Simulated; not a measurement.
# Cs: what a guessed cell relaxes into, part 4 of 4

The task: take a trial cell of Cs to zero force and stress, then test the end with a random kick.

DFT PBE, scalar-relativistic, plane waves, PAW. Earlier steps stand in the parts before.

## 8. Relaxation on the finer mesh (after the kick)

Contents of input.yaml:

```yaml
crystal:
  lattice:
    - [5.5336570798, 0.0, 0.0]
    - [0.0, 8.9834157263, 0.0]
    - [-0.0437477125, 0.0, 9.4153853924]
  atoms:
    - { symbol: Cs, position: [0.9916505963, 0.75, 0.8301816417] }
    - { symbol: Cs, position: [0.4983884847, 0.25, 0.6691884122] }
    - { symbol: Cs, position: [0.5016115153, 0.75, 0.3308115878] }
    - { symbol: Cs, position: [0.0083494037, 0.25, 0.1698183583] }
basis:
  ecutwfc: 420
kpoints:
  mp_grid: { grid: [8, 6, 6] }
hamiltonian:
  xc: pbe
scf:
  occupations: { method: gaussian, width: 0.1 }
output:
  forces: true
  stress: true
  eigenvalues: true
relax:
  adjacent_minimum: "off"
  f_tol: 0.01
  max_steps: 80
  cell: { stress_tol: 0.05 }
```

On the command line:

```console
dft run input.yaml --threads 1 --pin off --max-ram 2048MiB --backend cpu --events-out ev --progress --plain --runs-dir out
```

The log of the run (excerpt; [...] marks lines left out):

```text
Warning: RAYON_NUM_THREADS=1 ignored (pool sized by the plan → 1); use --threads N
[...]
Pseudopotentials: kind: paw
Pseudopotential: Cs, paw, valence charge 9, recommended cutoff 420 eV (normal), Cs.paw
Functional definition: PBE
[...]
Crystal: 4 atoms, lattice volume = 468.050 Å³
Basis set: ecut = 420 eV, 9157 PW (Γ), exchange–correlation on 80×128×128 points (8 copies of the dense FFT grid, shifted against one another)
[...]
  cell:  # Å, volume = 468.0496 Å³
    - [5.5336570798, 0.0, 0.0]
    - [0.0, 8.9834157263, 0.0]
    - [-0.0437477125, 0.0, 9.4153853924]
  atoms:
    - { symbol: Cs, position: [0.9916505963000001, 0.7499999999999999, 0.8301816416999999] }
    - { symbol: Cs, position: [0.4983884847000001, 0.24999999999999997, 0.6691884122] }
    - { symbol: Cs, position: [0.5016115153, 0.7499999999999999, 0.3308115877999999] }
    - { symbol: Cs, position: [0.0083494037, 0.24999999999999997, 0.1698183583] }
```

Wall time 83 s (1 thread of Intel Xeon 6975P-C (Granite Rapids), shared host); peak memory 1.2 GiB.

Step by step:

| step | energy from step 1 (eV/cell) | largest force component (eV/Å) | pressure (GPa) | volume (Å³) |
| --- | --- | --- | --- | --- |
| 1 | 0.0000 | 0.0053 | 0.01 | 468.05 |
| 2 | 0.0000 | 0.0053 | 0.01 | 468.05 |

Step 1 is the start. Step 2 repeats the geometry before it on a plane-wave basis chosen anew for that cell, so its energy need not be comparable with the rows above.

|  | before | after | change |
| --- | --- | --- | --- |
| a (Å) | 5.534 | 5.534 | 0.0 % |
| b (Å) | 8.983 | 8.983 | 0.0 % |
| c (Å) | 9.415 | 9.415 | 0.0 % |
| volume (Å³/atom) | 117.01 | 117.01 | 0.0 % |
| shortest distance (Å) | 5.417 | 5.417 | 0.0 % |
| space group (0.01 Å) | P2_1/m | P2_1/m | same |

Forces and stress were held to the start's 4 operations: a distortion of lower symmetry was not tested.

## 9. Outcome

This closing draws on all 4 parts. Changes of volume or cell count from the first structure of part 1.

| quantity | value |
| --- | --- |
| symmetry at the first end (tolerance 0.05 Å) | space group Pm-3m (No. 221) |
| conventional cell | a = 5.039 Å, b = 5.039 Å, c = 5.039 Å, α = 90.00°, β = 90.00°, γ = 90.00° |
| volume | 127.95 Å³/atom |
| energy over the standard state | +0.09 eV/atom |
| gap on the mesh | none (metal) |
| after the kick | space group P2_1/m (No. 11), 117.01 Å³/atom, gap on the mesh none (metal) |
| energy gained by the kick | 93 meV/atom |

The symmetry goes from space group P4/mmm (No. 123) to space group Pm-3m (No. 221) (read at 0.05 Å; 0.001 Å gives P4/mmm (No. 123)), and the volume per atom grows by 6.7 % from the first guess. It lies above the element's standard state, so it is metastable at best. The first end is not the local ground state: the kicked cell settles 93 meV/atom lower.
